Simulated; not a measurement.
# InB3: one candidate structure, part 4 of 4

Where does InB3 go from the start given, Ni3Sn (D0_19) type (P6_3/mmc, No. 194)?

DFT PBE, scalar-relativistic, plane waves, PAW. The steps go on from the part before.

**5. Full relaxation**

The input, input.yaml:

```yaml
crystal:
  lattice:
    - [6.0863528379, 0.0, 0.0]
    - [-3.0431764189, 5.270936174, 0.0]
    - [0.0, 0.0, 3.0526647696]
  atoms:
    - { symbol: In, position: [0.3333333333, 0.6666666667, 0.25] }
    - { symbol: In, position: [0.6666666667, 0.3333333333, 0.75] }
    - { symbol: B, position: [0.8976485526, 0.7952971051, 0.25] }
    - { symbol: B, position: [0.1023514474, 0.8976485526, 0.75] }
    - { symbol: B, position: [0.2047028949, 0.1023514474, 0.25] }
    - { symbol: B, position: [0.1023514474, 0.2047028949, 0.75] }
    - { symbol: B, position: [0.8976485526, 0.1023514474, 0.25] }
    - { symbol: B, position: [0.7952971051, 0.8976485526, 0.75] }
basis:
  ecutwfc: 420
kpoints:
  mp_grid: { grid: [9, 9, 12] }
hamiltonian:
  xc: pbe
scf:
  occupations: { method: gaussian, width: 0.1 }
output:
  forces: true
  stress: true
  eigenvalues: true
relax:
  adjacent_minimum: "off"
  f_tol: 0.01
  max_steps: 80
  cell: { stress_tol: 0.05 }
```

The run is started by

```bash
dft run input.yaml --threads 1 --pin off --max-ram 2560MiB --backend cpu --events-out ev --progress --plain --runs-dir out
```

Log:

```text
Warning: RAYON_NUM_THREADS=1 ignored (pool sized by the plan → 1); use --threads N
Engine: dft, x86_64-unknown-linux-gnu
Pseudopotentials: kind: paw
Pseudopotential: In, paw, valence charge 13, recommended cutoff 420 eV (normal), In.paw
Pseudopotential: B, paw, valence charge 3, recommended cutoff 420 eV (normal), B.paw
Functional definition: PBE
  parameter kappa = 0.804
  parameter beta = 0.06672455060314922
  exchange = pbe_x(kappa = kappa, mu = beta*pi^2/3)
  correlation = pbe_c(beta = beta)
Crystal: 8 atoms, lattice volume = 97.932 Å³
Basis set: ecut = 420 eV, 1913 PW (Γ), exchange–correlation on 90×90×48 points (8 copies of the dense FFT grid, shifted against one another)
Bands: 30, of which v1, the nominal top of the filled ones, is band 22 counted from 1 (21 counted from 0)
Symmetry: 24 space group operations
Space group: P63/mmc (ITA 194), of the structure as read, at distance tolerance 4.6e-5 Å
k-points: 84 of 972
Non-local potential: In, projectors of the file, l = 0: 2, l = 1: 2, l = 2: 2, l = 3: 2
Non-local potential: B, projectors of the file, l = 0: 2, l = 1: 2, l = 2: 1
PAW form: soft (Blöchl's): semilocal exchange-correlation on the pseudo side does not see the compensation charge
PAW one-centre angular grid: In, 590 points (default); XC on 64 Gauss nodes
PAW one-centre angular grid: B, 110 points (default); XC on 64 Gauss nodes
Initial density: superposition of atomic densities (neutral atoms: chi_scale 0, normalization atom), corrected by the library's trained network
Initial wavefunctions: pseudopotential atomic-orbital guess
Functional: x = pbe(κ = 0.804, μ = 0.2195149727645171), c = pbe(β = 0.06672455060314922)
SCF iter   1: F=—  HF=-12123.051072 eV  |F-HF|=—  |Δ(HF+E_count)|=         —  Δρ=8.86e-3  dr2=1.25e-1  ethr=1.77e-3  ⟨swp⟩=5.8  Hψ=11492  notcnv=0  defer=13
preconditioner: auto → Kerker (q_TF=auto, 2.388 Å⁻¹)  [metal: Δε(μ)=0.007 eV  Ē_g=12.709 eV  σ=0.100 eV  W_gap=0.04  n_scr=32 (ndim 8)  ℏωp=24.9 eV  f_vac=0.000  D(μ)=4.36/eV (n_scr^D=32)]
SCF iter   2: F=—  HF=-12123.024751 eV  |F-HF|=—  |Δ(HF+E_count)|=   2.63e-2  Δρ=4.63e-3  dr2=3.43e-2  ethr=2.84e-4  ⟨swp⟩=1.0  Hψ=3192  notcnv=0  defer=26
SCF iter   3: F=—  HF=-12123.015718 eV  |F-HF|=—  |Δ(HF+E_count)|=   9.03e-3  Δρ=8.59e-4  dr2=1.16e-3  ethr=7.81e-5  ⟨swp⟩=2.3  Hψ=3300  notcnv=0  defer=26
SCF iter   4: F=—  HF=-12123.015517 eV  |F-HF|=—  |Δ(HF+E_count)|=   2.01e-4  Δρ=2.40e-4  dr2=7.64e-5  ethr=2.64e-6  ⟨swp⟩=2.6  Hψ=3596  notcnv=0  defer=26
SCF iter   5: F=—  HF=-12123.015505 eV  |F-HF|=—  |Δ(HF+E_count)|=   1.20e-5  Δρ=6.02e-5  dr2=4.15e-6  ethr=1.74e-7  ⟨swp⟩=2.2  Hψ=3457  notcnv=0  defer=30
SCF iter   6: F=—  HF=-12123.015505 eV  |F-HF|=—  |Δ(HF+E_count)|=   3.71e-7  Δρ=1.57e-5  dr2=3.42e-7  ethr=9.43e-9  ⟨swp⟩=2.0  Hψ=3556  notcnv=0  defer=31
SCF iter   7: F=-12123.015505 eV  HF=-12123.015505 eV  |F-HF|=2.58e-9  |Δ(HF+E_count)|=   3.80e-8  Δρ=3.45e-6  dr2=1.35e-8  ethr=2.27e-10  ⟨swp⟩=8.9  Hψ=10667  notcnv=0
SCF 1 converged in 7 iterations: F = -12123.015505 eV  dr2 = 1.35e-8
relax step   1: F+E_penalty+E_count = -12123.01550514 eV  Δ(F+E_penalty+E_count) = +0.000e0 eV  max|allowed force component| = 1.793e-1 eV/Å  Δτ_max = 0.0000 Å  P = +0.127 GPa  Ω = 97.932 Å³  (7 SCF iters, dr2 threshold 1.00e-7 eV, accepted)
Crystal: 8 atoms, lattice volume = 98.734 Å³
Initial density: handed on by an earlier stage of this run
Initial wavefunctions: those handed on with the density
iter 1 solved again at ethr=2.43e-5 eV; its pass at ethr=3.10e-3 eV (dr2=1.07e-2 eV) is discarded
SCF iter   1: F=—  HF=-12123.032337 eV  |F-HF|=—  |Δ(HF+E_count)|=         —  Δρ=2.60e-3  dr2=1.12e-2  ethr=2.43e-5  ⟨swp⟩=2.4  Hψ=12295  notcnv=0
preconditioner: auto → Kerker (q_TF=auto, 2.384 Å⁻¹)  [metal: Δε(μ)=0.007 eV  Ē_g=12.810 eV  σ=0.100 eV  W_gap=0.04  n_scr=32 (ndim 8)  ℏωp=24.8 eV  f_vac=0.000  D(μ)=3.83/eV (n_scr^D=32)]
SCF iter   2: F=—  HF=-12123.030130 eV  |F-HF|=—  |Δ(HF+E_count)|=   2.21e-3  Δρ=1.38e-3  dr2=2.71e-3  ethr=2.43e-5  ⟨swp⟩=1.1  Hψ=2531  notcnv=0
SCF iter   3: F=—  HF=-12123.029320 eV  |F-HF|=—  |Δ(HF+E_count)|=   8.10e-4  Δρ=1.10e-4  dr2=9.91e-6  ethr=6.15e-6  ⟨swp⟩=2.0  Hψ=3296  notcnv=0
SCF iter   4: F=—  HF=-12123.029318 eV  |F-HF|=—  |Δ(HF+E_count)|=   1.68e-6  Δρ=3.31e-5  dr2=1.18e-6  ethr=1.82e-9  ⟨swp⟩=7.0  Hψ=12475  notcnv=0
SCF iter   5: F=-12123.029318 eV  HF=-12123.029318 eV  |F-HF|=3.30e-8  |Δ(HF+E_count)|=   9.03e-9  Δρ=7.22e-6  dr2=6.83e-8  ethr=1.82e-9  ⟨swp⟩=4.4  Hψ=8065  notcnv=0
SCF 2 converged in 5 iterations: F = -12123.029318 eV  dr2 = 6.83e-8
relax step   2: F+E_penalty+E_count = -12123.02931841 eV  Δ(F+E_penalty+E_count) = -1.381e-2 eV  max|allowed force component| = 2.548e-1 eV/Å  Δτ_max = 0.0065 Å  P = -0.122 GPa  Ω = 98.734 Å³  energy of the carried Pulay correction = -7.812e-4 eV  (5 SCF iters, dr2 threshold 8.00e-7 eV, accepted)
Crystal: 8 atoms, lattice volume = 99.139 Å³
Basis set: ecut = 420 eV, 1949 PW (Γ), exchange–correlation on 90×90×48 points (8 copies of the dense FFT grid, shifted against one another)
iter 1 solved again at ethr=1.77e-5 eV; its pass at ethr=3.10e-3 eV (dr2=7.80e-3 eV) is discarded
SCF iter   1: F=—  HF=-12123.048027 eV  |F-HF|=—  |Δ(HF+E_count)|=         —  Δρ=1.74e-3  dr2=7.89e-3  ethr=1.77e-5  ⟨swp⟩=1.7  Hψ=12533  notcnv=0
preconditioner: auto → Kerker (q_TF=auto, 2.383 Å⁻¹)  [metal: Δε(μ)=0.021 eV  Ē_g=12.794 eV  σ=0.100 eV  W_gap=0.12  n_scr=26 (ndim 8)  ℏωp=24.7 eV  f_vac=0.000  D(μ)=3.78/eV (n_scr^D=32)]
SCF iter   2: F=—  HF=-12123.046710 eV  |F-HF|=—  |Δ(HF+E_count)|=   1.32e-3  Δρ=9.39e-4  dr2=1.95e-3  ethr=1.77e-5  ⟨swp⟩=1.0  Hψ=2521  notcnv=0
SCF iter   3: F=—  HF=-12123.046225 eV  |F-HF|=—  |Δ(HF+E_count)|=   4.85e-4  Δρ=1.20e-4  dr2=1.20e-5  ethr=4.42e-6  ⟨swp⟩=2.0  Hψ=3263  notcnv=0
SCF iter   4: F=—  HF=-12123.046225 eV  |F-HF|=—  |Δ(HF+E_count)|=   2.75e-7  Δρ=2.85e-5  dr2=8.84e-7  ethr=1.82e-9  ⟨swp⟩=7.0  Hψ=12493  notcnv=0
SCF iter   5: F=-12123.046225 eV  HF=-12123.046225 eV  |F-HF|=3.96e-8  |Δ(HF+E_count)|=   2.94e-8  Δρ=9.42e-6  dr2=1.37e-7  ethr=1.82e-9  ⟨swp⟩=4.1  Hψ=7263  notcnv=0
SCF 3 converged in 5 iterations: F = -12123.046225 eV  dr2 = 1.37e-7
relax step   3: F+E_penalty+E_count = -12123.04622495 eV  Δ(F+E_penalty+E_count) = -1.691e-2 eV  max|allowed force component| = 1.950e-1 eV/Å  Δτ_max = 0.0053 Å  P = -0.327 GPa  Ω = 99.139 Å³  energy of the carried Pulay correction = -1.173e-3 eV  (5 SCF iters, dr2 threshold 8.00e-7 eV, accepted)
Crystal: 8 atoms, lattice volume = 98.981 Å³
iter 1 solved again at ethr=2.40e-4 eV; its pass at ethr=3.10e-3 eV (dr2=1.06e-1 eV) is discarded
SCF iter   1: F=—  HF=-12123.075004 eV  |F-HF|=—  |Δ(HF+E_count)|=         —  Δρ=5.69e-3  dr2=1.09e-1  ethr=2.40e-4  ⟨swp⟩=1.3  Hψ=12381  notcnv=0
preconditioner: auto → Kerker (q_TF=auto, 2.383 Å⁻¹)  [metal: Δε(μ)=0.004 eV  Ē_g=12.822 eV  σ=0.100 eV  W_gap=0.02  n_scr=26 (ndim 8)  ℏωp=24.8 eV  f_vac=0.000  D(μ)=4.26/eV (n_scr^D=32)]
SCF iter   2: F=—  HF=-12123.057928 eV  |F-HF|=—  |Δ(HF+E_count)|=   1.71e-2  Δρ=2.59e-3  dr2=2.03e-2  ethr=2.40e-4  ⟨swp⟩=1.0  Hψ=2522  notcnv=0
SCF iter   3: F=—  HF=-12123.053458 eV  |F-HF|=—  |Δ(HF+E_count)|=   4.47e-3  Δρ=3.73e-4  dr2=1.55e-4  ethr=4.61e-5  ⟨swp⟩=2.0  Hψ=3069  notcnv=0
SCF iter   4: F=—  HF=-12123.053439 eV  |F-HF|=—  |Δ(HF+E_count)|=   1.90e-5  Δρ=1.01e-4  dr2=7.95e-6  ethr=3.53e-7  ⟨swp⟩=2.3  Hψ=3719  notcnv=0
SCF iter   5: F=—  HF=-12123.053439 eV  |F-HF|=—  |Δ(HF+E_count)|=   8.20e-9  Δρ=2.69e-5  dr2=1.01e-6  ethr=1.82e-9  ⟨swp⟩=6.8  Hψ=11825  notcnv=0
SCF iter   6: F=-12123.053439 eV  HF=-12123.053439 eV  |F-HF|=8.10e-9  |Δ(HF+E_count)|=   8.36e-8  Δρ=6.66e-6  dr2=6.84e-8  ethr=1.82e-9  ⟨swp⟩=4.3  Hψ=7765  notcnv=0
SCF 4 converged in 6 iterations: F = -12123.053439 eV  dr2 = 6.84e-8
relax step   4: F+E_penalty+E_count = -12123.05343869 eV  Δ(F+E_penalty+E_count) = -7.214e-3 eV  max|allowed force component| = 1.113e-1 eV/Å  Δτ_max = 0.0142 Å  P = +0.542 GPa  Ω = 98.981 Å³  energy of the carried Pulay correction = -1.021e-3 eV  (6 SCF iters, dr2 threshold 8.00e-7 eV, accepted)
Crystal: 8 atoms, lattice volume = 99.318 Å³
iter 1 solved again at ethr=3.54e-5 eV; its pass at ethr=3.10e-3 eV (dr2=1.56e-2 eV) is discarded
SCF iter   1: F=—  HF=-12123.058232 eV  |F-HF|=—  |Δ(HF+E_count)|=         —  Δρ=1.99e-3  dr2=1.59e-2  ethr=3.54e-5  ⟨swp⟩=1.3  Hψ=9975  notcnv=0
preconditioner: auto → Kerker (q_TF=auto, 2.382 Å⁻¹)  [metal: Δε(μ)=0.022 eV  Ē_g=12.805 eV  σ=0.100 eV  W_gap=0.12  n_scr=26 (ndim 8)  ℏωp=24.7 eV  f_vac=0.000  D(μ)=4.21/eV (n_scr^D=32)]
SCF iter   2: F=—  HF=-12123.055754 eV  |F-HF|=—  |Δ(HF+E_count)|=   2.48e-3  Δρ=9.13e-4  dr2=3.29e-3  ethr=3.54e-5  ⟨swp⟩=1.0  Hψ=2520  notcnv=0
SCF iter   3: F=—  HF=-12123.055086 eV  |F-HF|=—  |Δ(HF+E_count)|=   6.68e-4  Δρ=1.35e-4  dr2=1.23e-5  ethr=7.47e-6  ⟨swp⟩=2.0  Hψ=3131  notcnv=0
SCF iter   4: F=—  HF=-12123.055082 eV  |F-HF|=—  |Δ(HF+E_count)|=   3.33e-6  Δρ=3.58e-5  dr2=1.12e-6  ethr=1.82e-9  ⟨swp⟩=7.0  Hψ=12562  notcnv=0
SCF iter   5: F=-12123.055082 eV  HF=-12123.055082 eV  |F-HF|=1.34e-8  |Δ(HF+E_count)|=   9.92e-8  Δρ=8.22e-6  dr2=1.18e-7  ethr=1.82e-9  ⟨swp⟩=4.0  Hψ=7145  notcnv=0
SCF 5 converged in 5 iterations: F = -12123.055082 eV  dr2 = 1.18e-7
relax step   5: F+E_penalty+E_count = -12123.05508238 eV  Δ(F+E_penalty+E_count) = -1.644e-3 eV  max|allowed force component| = 4.330e-3 eV/Å  Δτ_max = 0.0049 Å  P = -0.210 GPa  Ω = 99.318 Å³  energy of the carried Pulay correction = -1.345e-3 eV  (5 SCF iters, dr2 threshold 8.00e-7 eV, accepted)
Crystal: 8 atoms, lattice volume = 99.158 Å³
iter 1 solved again at ethr=2.18e-7 eV; its pass at ethr=3.10e-3 eV (dr2=9.60e-5 eV) is discarded
SCF iter   1: F=—  HF=-12123.055613 eV  |F-HF|=—  |Δ(HF+E_count)|=         —  Δρ=3.72e-4  dr2=1.05e-4  ethr=2.18e-7  ⟨swp⟩=2.1  Hψ=11932  notcnv=0
preconditioner: auto → Kerker (q_TF=auto, 2.383 Å⁻¹)  [metal: Δε(μ)=0.014 eV  Ē_g=12.807 eV  σ=0.100 eV  W_gap=0.08  n_scr=26 (ndim 8)  ℏωp=24.7 eV  f_vac=0.000  D(μ)=4.23/eV (n_scr^D=32)]
SCF iter   2: F=—  HF=-12123.055592 eV  |F-HF|=—  |Δ(HF+E_count)|=   2.14e-5  Δρ=1.94e-4  dr2=2.78e-5  ethr=2.18e-7  ⟨swp⟩=1.0  Hψ=2520  notcnv=0
SCF iter   3: F=-12123.055583 eV  HF=-12123.055583 eV  |F-HF|=9.72e-8  |Δ(HF+E_count)|=   8.72e-6  Δρ=1.45e-5  dr2=2.14e-7  ethr=1.62e-9  ⟨swp⟩=4.8  Hψ=11552  notcnv=0
SCF 6 converged in 3 iterations: F = -12123.055583 eV  dr2 = 2.14e-7
relax step   6: F+E_penalty+E_count = -12123.05558317 eV  Δ(F+E_penalty+E_count) = -5.008e-4 eV  max|allowed force component| = 4.603e-3 eV/Å  Δτ_max = 0.0004 Å  P = -0.007 GPa  Ω = 99.158 Å³  energy of the carried Pulay correction = -1.191e-3 eV  (3 SCF iters, dr2 threshold 7.13e-7 eV, accepted)
Crystal: 8 atoms, lattice volume = 99.149 Å³
iter 1 solved again at ethr=1.69e-7 eV; its pass at ethr=3.10e-3 eV (dr2=7.44e-5 eV) is discarded
SCF iter   1: F=—  HF=-12123.055627 eV  |F-HF|=—  |Δ(HF+E_count)|=         —  Δρ=1.84e-4  dr2=7.84e-5  ethr=1.69e-7  ⟨swp⟩=2.1  Hψ=11140  notcnv=0
preconditioner: auto → Kerker (q_TF=auto, 2.383 Å⁻¹)  [metal: Δε(μ)=0.014 eV  Ē_g=12.809 eV  σ=0.100 eV  W_gap=0.08  n_scr=26 (ndim 8)  ℏωp=24.7 eV  f_vac=0.000  D(μ)=4.20/eV (n_scr^D=32)]
SCF iter   2: F=—  HF=-12123.055618 eV  |F-HF|=—  |Δ(HF+E_count)|=   8.88e-6  Δρ=9.47e-5  dr2=1.75e-5  ethr=1.69e-7  ⟨swp⟩=1.0  Hψ=2524  notcnv=0
SCF iter   3: F=—  HF=-12123.055604 eV  |F-HF|=—  |Δ(HF+E_count)|=   1.44e-5  Δρ=1.05e-5  dr2=1.08e-7  ethr=3.98e-8  ⟨swp⟩=2.0  Hψ=3253  notcnv=0
SCF iter   4: F=—  HF=-12123.055609 eV  |F-HF|=—  |Δ(HF+E_count)|=   4.71e-6  Δρ=2.80e-6  dr2=9.68e-9  ethr=3.20e-11  ⟨swp⟩=5.3  Hψ=9727  notcnv=0
SCF iter   5: F=-12123.055609 eV  HF=-12123.055609 eV  |F-HF|=4.55e-10  |Δ(HF+E_count)|=   1.36e-9  Δρ=8.59e-7  dr2=1.21e-9  ethr=2.20e-11  ⟨swp⟩=2.0  Hψ=8442  notcnv=0
SCF 7 converged in 5 iterations: F = -12123.055609 eV  dr2 = 1.21e-9
relax step   7: F+E_penalty+E_count = -12123.05560861 eV  Δ(F+E_penalty+E_count) = -2.545e-5 eV  max|allowed force component| = 9.589e-4 eV/Å  Δτ_max = 0.0003 Å  P = -0.000 GPa  Ω = 99.149 Å³  energy of the carried Pulay correction = -1.182e-3 eV  (5 SCF iters, dr2 threshold 1.41e-8 eV, accepted)
Initial wavefunctions: pseudopotential atomic-orbital guess (no wavefunctions were taken with the density)
iter 1 solved again at ethr=4.85e-8 eV; its pass at ethr=3.10e-3 eV (dr2=2.13e-5 eV) is discarded
SCF iter   1: F=—  HF=-12123.057115 eV  |F-HF|=—  |Δ(HF+E_count)|=         —  Δρ=5.27e-5  dr2=4.46e-7  ethr=4.85e-8  ⟨swp⟩=3.4  Hψ=17984  notcnv=0
preconditioner: auto → Kerker (q_TF=auto, 2.383 Å⁻¹)  [metal: Δε(μ)=0.014 eV  Ē_g=12.809 eV  σ=0.100 eV  W_gap=0.08  n_scr=26 (ndim 8)  ℏωp=24.7 eV  f_vac=0.000  D(μ)=4.21/eV (n_scr^D=32)]
SCF iter   2: F=—  HF=-12123.057115 eV  |F-HF|=—  |Δ(HF+E_count)|=   3.15e-7  Δρ=2.81e-5  dr2=9.82e-8  ethr=1.01e-9  ⟨swp⟩=2.7  Hψ=4276  notcnv=0
SCF iter   3: F=—  HF=-12123.057115 eV  |F-HF|=—  |Δ(HF+E_count)|=   4.05e-7  Δρ=3.75e-6  dr2=2.06e-9  ethr=2.23e-10  ⟨swp⟩=2.0  Hψ=3463  notcnv=0
SCF iter   4: F=-12123.057115 eV  HF=-12123.057115 eV  |F-HF|=3.09e-11  |Δ(HF+E_count)|=   6.19e-9  Δρ=2.67e-7  dr2=6.31e-11  ethr=1.00e-12  ⟨swp⟩=3.9  Hψ=11629  notcnv=0
SCF 8 converged in 4 iterations: F = -12123.057115 eV  dr2 = 6.31e-11
relax step   8: F+E_penalty+E_count = -12123.05711534 eV  Δ(F+E_penalty+E_count) = -1.507e-3 eV  max|allowed force component| = 1.268e-3 eV/Å  Δτ_max = 0.0000 Å  P = +0.017 GPa  Ω = 99.149 Å³  stress off target by 4.93e-2 GPa  SCF on the basis re-selected at this cell (its energy is not comparable with the rows above)  (4 SCF iters)
basis re-selected at this cell: Δ(F+E_penalty+E_count) = -1.507e-3 eV, ΔP = +0.018 GPa vs the last step (what re-selecting the basis moved, of the pressure what is left beyond the Pulay correction that the steps carried, after the strain that the cell walked since its last selection, with what the two solves' SCF thresholds leave and, on support functions, any second-order correction that the steps lacked; it is no measure of the basis error at this ecutwfc). This SCF's stress stands 4.93e-2 GPa from its target on what of the cell is left free (relax.cell.stress_tol is 5.00e-2 GPa) and its largest allowed force component is 1.27e-3 eV/Å (relax.f_tol is 1.00e-2 eV/Å): within both
SCF converged after 4 iterations
Free energy (F): -12123.057115 eV
Harris-Foulkes:  -12123.057115 eV  (|F-HF|=3.09e-11)
Internal energy: -12123.036056 eV  (E = F + TS)
E sigma→0 (E₀):  -12123.046586 eV
Entropy (-TS):   -0.021059 eV (-2.632 meV/atom)
Fermi energy:    9.379297 eV
--- Per-component energies (eV) ---
  E_band       = -4.418224
  E_kinetic    = 765.002843
  E_local      = -2384.151674  (includes V_loc(G=0)·N_el)
  E_nonlocal   = 804.980800
  E_hartree    = 923.921775
  E_xc         = -621.263412
  E_vxc        = -424.235337  (∫ρ·V_xc dr)
  E_paw        = -8775.755537  (= ΣΔE_a)
  E_vpaw       = -613.858142  (= ΣTr[D̂ρ^β])
  E_aug_tail   = 0.000032  (compensation charges beyond the density's cutoff)
  E_ewald      = -2835.770883
  E_smearing   = -0.021059  (= −TS)
  E_closure    = 0.000000  (closes the sum)
  Σ components = -12123.057115   (vs F -12123.057115, Δ=0.00e0)
--- Forces (eV/Å), atoms counted from 1 ---
  atom   1  In    -0.00000000     0.00000000     0.00000000
  atom   2  In    -0.00000000    -0.00000000     0.00000000
  atom   3  B      0.00000000     0.00126814     0.00000000
  atom   4  B     -0.00109824     0.00063407     0.00000000
  atom   5  B     -0.00109824    -0.00063407     0.00000000
  atom   6  B     -0.00000000    -0.00126814     0.00000000
  atom   7  B      0.00109824    -0.00063407     0.00000000
  atom   8  B      0.00109824     0.00063407     0.00000000
  max |Σ_I F_I| component: 5.55e-17 eV/Å
--- Stress (GPa, compression-positive) ---
        0.001309       0.000000       0.000000
       -0.000000       0.001309       0.000000
        0.000000       0.000000       0.049271
  P = ⅓ Tr σ = 0.0173 GPa (0.173 kbar)
--- Band table (eV; the first three rows and the last of 84) ---
  k-point 0: bands = ["-6.5485", "-5.1388", "-5.0971", "-4.9085", "-4.9085", "-4.8784", "-4.8784", "-4.7411", "-4.7411", "-4.7061", "-4.7061", "0.2365", "0.2365", "0.9583", "3.4295", "4.1427", "4.1427", "4.5813", "8.0840", "9.4279", "9.4279", "9.6155", "10.8473", "10.8473", "11.8218", "11.9750", "11.9750", "14.3425", "14.9681", "14.9681"]
  k-point 1: bands = ["-6.4666", "-5.1040", "-5.0613", "-4.9077", "-4.9077", "-4.8773", "-4.8773", "-4.7535", "-4.7535", "-4.7222", "-4.7222", "0.3095", "0.3095", "1.0664", "2.7560", "4.2186", "4.2186", "4.7383", "8.7510", "8.8834", "8.8834", "9.6919", "10.8661", "10.8661", "11.9221", "12.3788", "12.3788", "13.6950", "15.2218", "15.2218"]
  k-point 2: bands = ["-6.2218", "-5.0087", "-4.9621", "-4.9085", "-4.9085", "-4.8763", "-4.8763", "-4.7836", "-4.7836", "-4.7637", "-4.7637", "0.5278", "0.5278", "1.3931", "1.4451", "4.4130", "4.4130", "5.0847", "7.8753", "7.8753", "9.8797", "9.9180", "10.8674", "10.8674", "12.2226", "12.5875", "13.0059", "13.0059", "15.0231", "15.0231"]
  k-point 83: bands = ["-4.9749", "-4.9749", "-4.9684", "-4.9684", "-4.8690", "-4.8690", "-4.8453", "-4.8453", "-4.6012", "-4.6012", "-3.4521", "-3.4521", "2.3246", "2.3246", "2.4503", "2.4503", "6.5290", "6.5290", "7.6067", "7.6067", "7.9541", "7.9541", "9.0850", "9.0850", "12.3966", "12.3966", "12.9045", "12.9045", "14.5310", "14.5310"]
--- Relaxed structure (7 steps of the walk, 7 accepted, 1 SCFs on fresh bases) ---
  F+E_penalty+E_count = -12123.05711534 eV   max|allowed force component| = 1.268e-3 eV/Å   (the final SCF, on the basis selected at the relaxed cell)
  cell:  # Å, volume = 99.1487 Å³
    - [6.0646670235016265, -2.8764724237471866e-11, 0.0]
    - [-3.0323335117259025, 5.252155707860548, 0.0]
    - [0.0, 0.0, 3.11273635190884]
  atoms:
    - { symbol: In, position: [0.33333333333333337, 0.6666666666666667, 0.25] }
    - { symbol: In, position: [0.666666666666667, 0.3333333333333333, 0.75] }
    - { symbol: B, position: [0.8995823653758215, 0.7991647307516426, 0.25] }
    - { symbol: B, position: [0.10041763462417852, 0.8995823653758211, 0.75] }
    - { symbol: B, position: [0.20083526924835735, 0.10041763462417864, 0.25] }
    - { symbol: B, position: [0.10041763462417863, 0.20083526924835726, 0.75] }
    - { symbol: B, position: [0.8995823653758215, 0.10041763462417863, 0.25] }
    - { symbol: B, position: [0.799164730751643, 0.8995823653758214, 0.75] }
```

It took 70 s on 1 thread of an x86-64 CPU, shared host; peak memory 0.53 GiB.

Relaxation path:

```csv
step,energy from step 1 (eV/cell),largest force component (eV/Å),pressure (GPa),volume (Å³)
1,0.0000,0.1793,0.13,97.93
2,-0.0138,0.2548,-0.12,98.73
3,-0.0307,0.1950,-0.33,99.14
4,-0.0379,0.1114,0.54,98.98
5,-0.0396,0.0043,-0.21,99.32
6,-0.0401,0.0046,-0.01,99.16
7,-0.0401,0.0010,0.00,99.15
8,-0.0416,0.0013,0.02,99.15
```

Step 1 is the start. Step 8 repeats the geometry before it on a plane-wave basis chosen anew for that cell, so its energy need not be comparable with the rows above.

|  | before | after | change |
| --- | --- | --- | --- |
| a (Å) | 6.086 | 6.065 | -0.4 % |
| b (Å) | 6.086 | 6.065 | -0.4 % |
| c (Å) | 3.053 | 3.113 | +2.0 % |
| volume (Å³/atom) | 12.24 | 12.39 | +1.2 % |
| shortest distance (Å) | 1.869 | 1.827 | -2.2 % |
| space group (0.01 Å) | P6_3/mmc | P6_3/mmc | same |

Forces and stress were held to the start's 24 operations: a distortion of lower symmetry was not tested.

**6. Results**

What follows sums up all 4 parts. Changes of volume or cell count from the first structure of part 1.

Formation energies count from the elements, computed with the same settings in runs not shown here.

```
                          quantity                                                                       value
                              cell  a = 6.065 Å, b = 6.065 Å, c = 3.113 Å, α = 90.00°, β = 90.00°, γ = 120.00°
                       space group                                                          P6_3/mmc (No. 194)
                            volume                                                               12.39 Å³/atom
                   gap on the mesh                                                                none (metal)
formation energy from the elements                                                              +1.016 eV/atom
```

In words: The space group stayed P6_3/mmc, and from the first guess the volume went from 11.07 to 12.39 Å³/atom. The formation energy of +1.02 eV/atom is positive, so the elements lie lower than this structure; another structure of the compound can lie lower.
